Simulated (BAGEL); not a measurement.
**singlet [GaNH3]+: a chain of runs**

We compute a single-point energy (singlet [GaNH3]+, HF/def2-SVP), then a single-point energy (doublet GaNH3, NEVPT2(3,2)/def2-SVP), then the energy (doublet GaNH3, CASPT2(3,2)/def2-SVP) of GaH3N. 

Program for the calculation: BAGEL 1.2.2.

## (1) The molecule

The species is [GaNH3]+ (5 atoms), meant as a singlet with charge +1. SMILES of the parent species: `[NH2][GaH]`. The Ga2–H5 distance was set to 2.551 Å, away from the relaxed value. That shape belongs to the parent species and isn't relaxed for this state. At this shape the atoms don't form one bonded unit as the SMILES string has it.

Bond lengths: N1–Ga2 1.825 Å, N1–H3 1.008 Å, N1–H4 1.006 Å. Angles: Ga2–N1–H3 123.8°, Ga2–N1–H4 124.3°, H3–N1–H4 111.9°.

## (2) The energy at HF/def2-SVP (density fitting with svp-jkfit) (run 1)

input.json reads:

```json
{ "bagel": [

{
  "title": "molecule",
  "basis": "svp",
  "df_basis": "svp-jkfit",
  "angstrom": true,
  "geometry": [
    { "atom": "N", "xyz": [   -0.027520,   -1.472999,    0.572959 ] },
    { "atom": "Ga", "xyz": [    0.999880,   -0.006099,    0.925259 ] },
    { "atom": "H", "xyz": [   -0.762420,   -1.490299,   -0.116841 ] },
    { "atom": "H", "xyz": [    0.069180,   -2.358299,    1.040259 ] },
    { "atom": "H", "xyz": [    0.508200,    2.097900,   -0.430100 ] }
  ]
},
{ "title": "hf", "charge": 1 },
{ "title": "print", "file": "orbitals.molden", "orbitals": true }

]}
```

Run with:

```console
$ BAGEL_NUM_THREADS=1 BAGEL input.json > input.out
```

The program printed:

```text
* using 1 threads per process

  ===============================================================
  ===============================================================

  *** Geometry ***

  { "atom" : "N", "xyz" : [     -0.052005,     -2.783565,      1.082736 ] },
  { "atom" : "Ga", "xyz" : [      1.889499,     -0.011525,      1.748486 ] },
  { "atom" : "H", "xyz" : [     -1.440765,     -2.816257,     -0.220797 ] },
  { "atom" : "H", "xyz" : [      0.130731,     -4.456539,      1.965805 ] },
  { "atom" : "H", "xyz" : [      0.960359,      3.964456,     -0.812771 ] },

  Number of auxiliary basis functions:      397

  Since a DF basis is specified, we compute 2- and 3-index integrals:
    o Being stored without compression. Storage requirement is 0.012 GB

  Number of basis functions:       61
  Number of electrons      :       41

    * METHOD: MOLECULE                             0.09

  *** RHF ***

  === Nuclear Repulsion ===
    91.2247058020

      * DIIS with orbital gradients will be used.

  === RHF iteration (svp) ===
      0      -1978.58867498          0.02355316           0.02
      1      -1978.66379521          0.02053207           0.02
      2      -1978.75211550          0.00176086           0.02
      3      -1978.75402450          0.00030068           0.02
      4      -1978.75409373          0.00010234           0.02
      5      -1978.75409755          0.00003703           0.02
      6      -1978.75409829          0.00001036           0.02
      7      -1978.75409837          0.00000270           0.02
      8      -1978.75409837          0.00000106           0.02
      9      -1978.75409837          0.00000032           0.02
     10      -1978.75409837          0.00000016           0.02
     11      -1978.75409837          0.00000006           0.02
     12      -1978.75409837          0.00000002           0.02
     13      -1978.75409837          0.00000001           0.02
    * SCF iteration converged.

    * Permanent dipole moment:
           (   -0.345888,    -0.487502,    -0.121502) a.u.

    * METHOD: HF                                   0.39

    * METHOD: PRINT                                0.00

  ===============================================================
```

It took 0.76 s on 1 thread of Intel Xeon 6975P-C (Granite Rapids), shared host; peak memory 0.14 GiB.

## (3) Doublet neutral GaNH3: a single-point energy at NEVPT2(3,2)/def2-SVP (density fitting with svp-jkfit) (run 2)

Changes to input.json since step 2:

```diff
@@ -6,3 +6,3 @@
   "df_basis": "svp-jkfit",
-  "angstrom": true,
+  "angstrom": "true",
   "geometry": [
@@ -15,4 +15,32 @@
 },
-{ "title": "hf", "charge": 1 },
-{ "title": "print", "file": "orbitals.molden", "orbitals": true }
+{
+  "title": "hf",
+  "charge": 1
+},
+{
+  "title": "casscf",
+  "nstate": 1,
+  "nact": 2,
+  "nclosed": 19,
+  "nspin": 1,
+  "active": [20, 21],
+  "maxiter": 200,
+  "natocc": "true"
+},
+{
+  "title": "nevpt2",
+  "nstate": 1,
+  "nact": 2,
+  "nclosed": 19,
+  "nspin": 1,
+  "active": [20, 21],
+  "maxiter": 200,
+  "natocc": "true",
+  "ncore": 10
+},
+{
+  "title": "print",
+  "file": "orbitals.molden",
+  "orbitals": "true"
+}
```

Run with:

```console
$ BAGEL_NUM_THREADS=1 BAGEL input.json > input.out
```

The program printed:

```text
* using 1 threads per process

  ===============================================================
  ===============================================================

  *** Geometry ***

  { "atom" : "N", "xyz" : [     -0.052005,     -2.783565,      1.082736 ] },
  { "atom" : "Ga", "xyz" : [      1.889499,     -0.011525,      1.748486 ] },
  { "atom" : "H", "xyz" : [     -1.440765,     -2.816257,     -0.220797 ] },
  { "atom" : "H", "xyz" : [      0.130731,     -4.456539,      1.965805 ] },
  { "atom" : "H", "xyz" : [      0.960359,      3.964456,     -0.812771 ] },

  Number of auxiliary basis functions:      397

  Since a DF basis is specified, we compute 2- and 3-index integrals:
    o Being stored without compression. Storage requirement is 0.012 GB

  Number of basis functions:       61
  Number of electrons      :       41

    * METHOD: MOLECULE                             0.09

  *** RHF ***

  === Nuclear Repulsion ===
    91.2247058020

      * DIIS with orbital gradients will be used.

  === RHF iteration (svp) ===
      0      -1978.58867498          0.02355316           0.02
      1      -1978.66379521          0.02053207           0.02
      2      -1978.75211550          0.00176086           0.02
      3      -1978.75402450          0.00030068           0.02
      4      -1978.75409373          0.00010234           0.02
      5      -1978.75409755          0.00003703           0.02
      6      -1978.75409829          0.00001036           0.02
      7      -1978.75409837          0.00000270           0.02
      8      -1978.75409837          0.00000106           0.02
      9      -1978.75409837          0.00000032           0.02
     10      -1978.75409837          0.00000016           0.02
     11      -1978.75409837          0.00000006           0.02
     12      -1978.75409837          0.00000002           0.02
     13      -1978.75409837          0.00000001           0.02
    * SCF iteration converged.

    * Permanent dipole moment:
           (   -0.345888,    -0.487502,    -0.121502) a.u.

    * METHOD: HF                                   0.39

  ---------------------------
      CASSCF calculation
  ---------------------------

    ==== Active orbitals : =====
         Orbital 20
         Orbital 21
    ============================

    * nstate   :      1
    * nclosed  :     19
    * nact     :      2
    * nvirt    :     40
  === CASSCF iteration (svp) ===

    * Using the second-order algorithm

      0  0     -1979.04532651     1.10e-02      0.01

      1  0     -1979.06347795     3.76e-03      0.12

      2  0     -1979.07301413     2.96e-03      0.12

      3  0     -1979.07584733     2.24e-03      0.13

      4  0     -1979.07566693     3.53e-02      0.12

      5  0     -1979.07602859     1.19e-03      0.43

      6  0     -1979.07603053     1.88e-03      0.23

      7  0     -1979.07603357     1.23e-03      0.20

      8  0     -1979.07603530     1.08e-03      0.26

      9  0     -1979.07603659     9.39e-04      0.28

     10  0     -1979.07603764     8.80e-04      0.27

     11  0     -1979.07603862     8.78e-04      0.31

     12  0     -1979.07603957     8.57e-04      0.29

     13  0     -1979.07604049     8.40e-04      0.30
[... 15 lines of this table left out ...]
     21  0     -1979.07604656     7.03e-04      0.27

     22  0     -1979.07604718     6.86e-04      0.27

     23  0     -1979.07604777     6.70e-04      0.28

     24  0     -1979.07604834     6.53e-04      0.25

     25  0     -1979.07604887     6.36e-04      0.26

     26  0     -1979.07604938     6.19e-04      0.25

     27  0     -1979.07604987     6.02e-04      0.26
[... 89 further lines ...]
     72  0     -1979.07606759     3.00e-04      0.37

     73  0     -1979.07606839     2.97e-04      0.40

     74  0     -1979.07606918     2.94e-04      0.39

     75  0     -1979.07606997     2.91e-04      0.39

     76  0     -1979.07607074     2.87e-04      0.35

     77  0     -1979.07607151     2.82e-04      0.35

     78  0     -1979.07607225     2.77e-04      0.39

     79  0     -1979.07607298     2.71e-04      0.36

     80  0     -1979.07607369     2.66e-04      0.41

     81  0     -1979.07607438     2.59e-04      0.42

     82  0     -1979.07607504     2.52e-04      0.41

     83  0     -1979.07607568     2.45e-04      0.39

     84  0     -1979.07607628     2.37e-04      0.39

     85  0     -1979.07607686     2.29e-04      0.38
[... 27 lines of this table left out ...]
     99  0     -1979.07608125     7.52e-05      0.29

    100  0     -1979.07608133     6.02e-05      0.23

    101  0     -1979.07608139     5.33e-05      0.26

    102  0     -1979.07608142     2.69e-05      0.23

    103  0     -1979.07608143     2.47e-05      0.22

    104  0     -1979.07608146     1.18e-04      0.26

    105  0     -1979.07600020     1.66e-02      0.17

  ERROR: EXCEPTION RAISED:  max size reached in AugHess
```

It took 32 s on 1 thread of Intel Xeon 6975P-C (Granite Rapids), shared host; peak memory 0.14 GiB.

The iterations ended before the threshold was met.

## (4) Doublet neutral GaNH3: the energy at CASPT2(3,2)/def2-SVP (density fitting with svp-jkfit) (run 3)

calc.json reads:

```json
{ "bagel": [

{
  "title": "molecule",
  "basis": "svp",
  "df_basis": "svp-jkfit",
  "angstrom": "true",
  "geometry": [
    { "atom": "N", "xyz": [      -0.027520,      -1.472999,       0.572959 ] },
    { "atom": "Ga", "xyz": [       0.999880,      -0.006099,       0.925259 ] },
    { "atom": "H", "xyz": [      -0.762420,      -1.490299,      -0.116841 ] },
    { "atom": "H", "xyz": [       0.069180,      -2.358299,       1.040259 ] },
    { "atom": "H", "xyz": [       0.508200,       2.097900,      -0.430100 ] }
  ]
},

{ "title": "hf", "charge": 1 },

{ "title": "casscf", "nstate": 1, "nact": 2, "nclosed": 19, "nspin": 1, "active": [20, 21], "maxiter": 200, "natocc": "true" },

{ "title": "print", "file": "orbitals.molden", "orbitals": "true" },

{ "title": "smith", "method": "caspt2", "ms": "true", "xms": "true", "sssr": "true", "shift": 0.2, "shift_imag": "true", "ncore": 10 }

]}
```

Run with:

```console
$ BAGEL_NUM_THREADS=1 BAGEL calc.json > calc.out
```

The program printed:

```text
* using 1 threads per process

  ===============================================================
  ===============================================================

  *** Geometry ***

  { "atom" : "N", "xyz" : [     -0.052005,     -2.783565,      1.082736 ] },
  { "atom" : "Ga", "xyz" : [      1.889499,     -0.011525,      1.748486 ] },
  { "atom" : "H", "xyz" : [     -1.440765,     -2.816257,     -0.220797 ] },
  { "atom" : "H", "xyz" : [      0.130731,     -4.456539,      1.965805 ] },
  { "atom" : "H", "xyz" : [      0.960359,      3.964456,     -0.812771 ] },

  Number of auxiliary basis functions:      397

  Since a DF basis is specified, we compute 2- and 3-index integrals:
    o Being stored without compression. Storage requirement is 0.012 GB

  Number of basis functions:       61
  Number of electrons      :       41

    * METHOD: MOLECULE                             0.09

  *** RHF ***

  === Nuclear Repulsion ===
    91.2247058020

      * DIIS with orbital gradients will be used.

  === RHF iteration (svp) ===
      0      -1978.58867498          0.02355316           0.02
      1      -1978.66379521          0.02053207           0.02
      2      -1978.75211550          0.00176086           0.02
      3      -1978.75402450          0.00030068           0.02
      4      -1978.75409373          0.00010234           0.02
      5      -1978.75409755          0.00003703           0.02
      6      -1978.75409829          0.00001036           0.02
      7      -1978.75409837          0.00000270           0.02
      8      -1978.75409837          0.00000106           0.02
      9      -1978.75409837          0.00000032           0.02
     10      -1978.75409837          0.00000016           0.02
     11      -1978.75409837          0.00000006           0.02
     12      -1978.75409837          0.00000002           0.02
     13      -1978.75409837          0.00000001           0.02
    * SCF iteration converged.

    * Permanent dipole moment:
           (   -0.345888,    -0.487502,    -0.121502) a.u.

    * METHOD: HF                                   0.35

  ---------------------------
      CASSCF calculation
  ---------------------------

    ==== Active orbitals : =====
         Orbital 20
         Orbital 21
    ============================

    * nstate   :      1
    * nclosed  :     19
    * nact     :      2
    * nvirt    :     40
  === CASSCF iteration (svp) ===

    * Using the second-order algorithm

      0  0     -1979.04532651     1.10e-02      0.01

      1  0     -1979.06347795     3.76e-03      0.11

      2  0     -1979.07301413     2.96e-03      0.10

      3  0     -1979.07584733     2.24e-03      0.10

      4  0     -1979.07566693     3.53e-02      0.10

      5  0     -1979.07602859     1.19e-03      0.40

      6  0     -1979.07603053     1.88e-03      0.22

      7  0     -1979.07603357     1.23e-03      0.19

      8  0     -1979.07603530     1.08e-03      0.25

      9  0     -1979.07603659     9.39e-04      0.27

     10  0     -1979.07603764     8.80e-04      0.26

     11  0     -1979.07603862     8.78e-04      0.29

     12  0     -1979.07603957     8.57e-04      0.28

     13  0     -1979.07604049     8.40e-04      0.29
[... 15 lines of this table left out ...]
     21  0     -1979.07604656     7.03e-04      0.27

     22  0     -1979.07604718     6.86e-04      0.26

     23  0     -1979.07604777     6.70e-04      0.27

     24  0     -1979.07604834     6.53e-04      0.25

     25  0     -1979.07604887     6.36e-04      0.25

     26  0     -1979.07604938     6.19e-04      0.25

     27  0     -1979.07604987     6.02e-04      0.25
[... 89 further lines ...]
     72  0     -1979.07606759     3.00e-04      0.36

     73  0     -1979.07606839     2.97e-04      0.39

     74  0     -1979.07606918     2.94e-04      0.39

     75  0     -1979.07606997     2.91e-04      0.39

     76  0     -1979.07607074     2.87e-04      0.35

     77  0     -1979.07607151     2.82e-04      0.35

     78  0     -1979.07607225     2.77e-04      0.39

     79  0     -1979.07607298     2.71e-04      0.35

     80  0     -1979.07607369     2.66e-04      0.37

     81  0     -1979.07607438     2.59e-04      0.37

     82  0     -1979.07607504     2.52e-04      0.37

     83  0     -1979.07607568     2.45e-04      0.37

     84  0     -1979.07607628     2.37e-04      0.37

     85  0     -1979.07607686     2.29e-04      0.37
[... 27 lines of this table left out ...]
     99  0     -1979.07608125     7.52e-05      0.26

    100  0     -1979.07608133     6.02e-05      0.20

    101  0     -1979.07608139     5.33e-05      0.24

    102  0     -1979.07608142     2.69e-05      0.21

    103  0     -1979.07608143     2.47e-05      0.20

    104  0     -1979.07608146     1.18e-04      0.25

    105  0     -1979.07600020     1.66e-02      0.16

  ERROR: EXCEPTION RAISED:  max size reached in AugHess
```

It took 31 s on 1 thread of Intel Xeon 6975P-C (Granite Rapids), shared host; peak memory 0.14 GiB.

The iterations ended before the threshold was met.

## (5) What came out

```
                         quantity                      value
 run 1, HF/def2-SVP: total energy             -1978.75410 Eh
  run 1, HF/def2-SVP: HOMO energy                  -16.03 eV
  run 1, HF/def2-SVP: LUMO energy                   -7.89 eV
run 1, HF/def2-SVP: HOMO–LUMO gap                    8.15 eV
     doublet neutral GaNH3, run 2  no result (not converged)
     doublet neutral GaNH3, run 3  no result (not converged)
```

**Reading.** 2 of the 3 runs gave no usable result.
